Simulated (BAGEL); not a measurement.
**UHF/3-21G (density fitting with qzvpp-jkfit) run of CH4GaO (SMILES C[O][GaH])**

Aim: the vertical ionisation energy of CH4GaO at UHF/3-21G (density fitting with qzvpp-jkfit), from 2 runs. 

Program for the calculation: BAGEL 1.2.2.

5 further runs of the same task are left out: 5 that didn't finish. Runs told in other sessions of the task aren't counted.

**1. The system as given**

CH4GaO has 7 atoms, charge 0, and is taken as a doublet. As SMILES, `C[O][GaH]`. The shape is that of a PBE0-D4/def2-TZVP optimisation. This is one conformer, not always the lowest.

Bond lengths: C1–O2 1.401 Å, O2–Ga3 1.791 Å, C1–H4 1.097 Å, C1–H5 1.096 Å, C1–H6 1.096 Å, Ga3–H7 1.601 Å. Angles: C1–O2–Ga3 128.8°, O2–C1–H4 113.2°, O2–C1–H5 109.9°, O2–C1–H6 109.9°, O2–Ga3–H7 112.5°, H4–C1–H5 107.9°, H4–C1–H6 107.8°, H5–C1–H6 107.9°.

**2. A single-point energy at UHF/3-21G (density fitting with qzvpp-jkfit)**

input.json reads:

```json
{ "bagel" : [

{
  "title" : "molecule",
  "basis" : "3-21g",
  "df_basis" : "qzvpp-jkfit",
  "angstrom" : true,
  "geometry" : [
    { "atom" : "C", "xyz" : [      -0.579900,       0.843500,      -0.069000 ] },
    { "atom" : "O", "xyz" : [       0.330900,      -0.104600,       0.414200 ] },
    { "atom" : "Ga", "xyz" : [       0.839900,      -1.651900,      -0.329800 ] },
    { "atom" : "H", "xyz" : [      -1.018700,       0.567700,      -1.036200 ] },
    { "atom" : "H", "xyz" : [      -0.081800,       1.811900,      -0.190000 ] },
    { "atom" : "H", "xyz" : [      -1.399300,       0.973100,       0.646800 ] },
    { "atom" : "H", "xyz" : [       1.908900,      -2.439800,       0.564100 ] }
  ]
},

{ "title" : "uhf", "nopen" : 1 },

{ "title" : "print", "file" : "orbitals.molden", "orbitals" : true }

]}
```

Command:

```bash
$ BAGEL_NUM_THREADS=1 BAGEL input.json > input.out
```

Output:

```text
* using 1 threads per process

  ===============================================================
  ===============================================================

  *** Geometry ***

  { "atom" : "C", "xyz" : [     -1.095852,      1.593984,     -0.130391 ] },
  { "atom" : "O", "xyz" : [      0.625310,     -0.197665,      0.782725 ] },
  { "atom" : "Ga", "xyz" : [      1.587181,     -3.121639,     -0.623232 ] },
  { "atom" : "H", "xyz" : [     -1.925064,      1.072798,     -1.958134 ] },
  { "atom" : "H", "xyz" : [     -0.154580,      3.423995,     -0.359048 ] },
  { "atom" : "H", "xyz" : [     -2.644294,      1.838892,      1.222275 ] },
  { "atom" : "H", "xyz" : [      3.607298,     -4.610554,      1.065995 ] },

  Number of auxiliary basis functions:      490

  Since a DF basis is specified, we compute 2- and 3-index integrals:
    o Being stored without compression. Storage requirement is 0.009 GB

  Number of basis functions:       48
  Number of electrons      :       49

    * METHOD: MOLECULE                             0.18

  *** Open-shell HF ***

  === Nuclear Repulsion ===
   168.8002455668

      * DIIS with orbital gradients will be used.

  === UHF iteration (3-21g) ===
      0      -2028.09731358          0.05194909           0.07
      1      -2028.17196354          0.04156957           0.07
      2      -2028.20777620          0.03022619           0.07
      3      -2028.24285668          0.00148139           0.07
      4      -2028.24341350          0.00056262           0.07
      5      -2028.24351466          0.00026994           0.07
      6      -2028.24356128          0.00009400           0.07
      7      -2028.24357347          0.00004098           0.07
      8      -2028.24357605          0.00002234           0.07
      9      -2028.24357702          0.00001091           0.07
     10      -2028.24357711          0.00000209           0.07
     11      -2028.24357712          0.00000087           0.07
     12      -2028.24357712          0.00000055           0.07
     13      -2028.24357712          0.00000032           0.07
     14      -2028.24357712          0.00000012           0.07
     15      -2028.24357712          0.00000005           0.07
     16      -2028.24357712          0.00000003           0.07
     17      -2028.24357712          0.00000001           0.07
     18      -2028.24357712          0.00000001           0.07
    * SCF iteration converged.

    * S^2 (UHF) is 0.7582

    * Permanent dipole moment:
           (    0.351519,     0.144377,     0.695594) a.u.

    * METHOD: UHF                                  1.48

    * METHOD: PRINT                                0.01

  ===============================================================
```

Wall time 1.8 s (1 thread of Arm Neoverse V1, shared host).

**3. The singlet cation**

input.json reads:

```json
{ "bagel" : [

{
  "title" : "molecule",
  "basis" : "3-21g",
  "df_basis" : "qzvpp-jkfit",
  "angstrom" : true,
  "geometry" : [
    { "atom" : "C", "xyz" : [   -0.579900,    0.843500,   -0.069000 ] },
    { "atom" : "O", "xyz" : [    0.330900,   -0.104600,    0.414200 ] },
    { "atom" : "Ga", "xyz" : [    0.839900,   -1.651900,   -0.329800 ] },
    { "atom" : "H", "xyz" : [   -1.018700,    0.567700,   -1.036200 ] },
    { "atom" : "H", "xyz" : [   -0.081800,    1.811900,   -0.190000 ] },
    { "atom" : "H", "xyz" : [   -1.399300,    0.973100,    0.646800 ] },
    { "atom" : "H", "xyz" : [    1.908900,   -2.439800,    0.564100 ] }
  ]
},
{
  "title" : "hf",
  "charge" : 1
},
{
  "title" : "print",
  "file" : "orbitals.molden",
  "orbitals" : true
}

]}
```

Command:

```bash
$ BAGEL_NUM_THREADS=1 BAGEL input.json > input.out
```

Output:

```text
* using 1 threads per process

  ===============================================================
  ===============================================================

  *** Geometry ***

  { "atom" : "C", "xyz" : [     -1.095852,      1.593984,     -0.130391 ] },
  { "atom" : "O", "xyz" : [      0.625310,     -0.197665,      0.782725 ] },
  { "atom" : "Ga", "xyz" : [      1.587181,     -3.121639,     -0.623232 ] },
  { "atom" : "H", "xyz" : [     -1.925064,      1.072798,     -1.958134 ] },
  { "atom" : "H", "xyz" : [     -0.154580,      3.423995,     -0.359048 ] },
  { "atom" : "H", "xyz" : [     -2.644294,      1.838892,      1.222275 ] },
  { "atom" : "H", "xyz" : [      3.607298,     -4.610554,      1.065995 ] },

  Number of auxiliary basis functions:      490

  Since a DF basis is specified, we compute 2- and 3-index integrals:
    o Being stored without compression. Storage requirement is 0.009 GB

  Number of basis functions:       48
  Number of electrons      :       49

    * METHOD: MOLECULE                             0.21

  *** RHF ***

  === Nuclear Repulsion ===
   168.8002455668

      * DIIS with orbital gradients will be used.

  === RHF iteration (3-21g) ===
      0      -2027.81639600          0.02588748           0.04
      1      -2027.85995593          0.02654230           0.04
      2      -2027.95934424          0.00191192           0.03
      3      -2027.96105808          0.00048283           0.04
      4      -2027.96121809          0.00021295           0.03
      5      -2027.96125741          0.00009531           0.04
      6      -2027.96126498          0.00003676           0.03
      7      -2027.96126639          0.00001029           0.04
      8      -2027.96126646          0.00000750           0.04
      9      -2027.96126648          0.00000206           0.04
     10      -2027.96126648          0.00000052           0.03
     11      -2027.96126648          0.00000021           0.03
     12      -2027.96126648          0.00000011           0.03
     13      -2027.96126648          0.00000004           0.03
     14      -2027.96126648          0.00000002           0.03
     15      -2027.96126648          0.00000001           0.03
     16      -2027.96126648          0.00000000           0.03
    * SCF iteration converged.

    * Permanent dipole moment:
           (    0.141200,     1.186681,     1.405383) a.u.

    * METHOD: HF                                   0.73

    * METHOD: PRINT                                0.01

  ===============================================================
```

Wall time 1.1 s (1 thread of Arm Neoverse V1, shared host).

**4. Results**

Level: UHF/3-21G (density fitting with qzvpp-jkfit).

| quantity | value |
| --- | --- |
| doublet CH4GaO: total energy | -2028.24358 Eh |
| doublet CH4GaO: dipole moment | 2.01 D |
| doublet CH4GaO: ⟨S²⟩ | 0.758 |
| singlet cation: total energy | -2027.96127 Eh |
| singlet cation: HOMO energy | -16.99 eV |
| singlet cation: LUMO energy | -7.13 eV |
| singlet cation: HOMO–LUMO gap | 9.86 eV |
| vertical ionisation energy (to the singlet cation) | 7.682 eV |

Removing an electron at fixed nuclei costs 7.68 eV (741 kJ/mol).
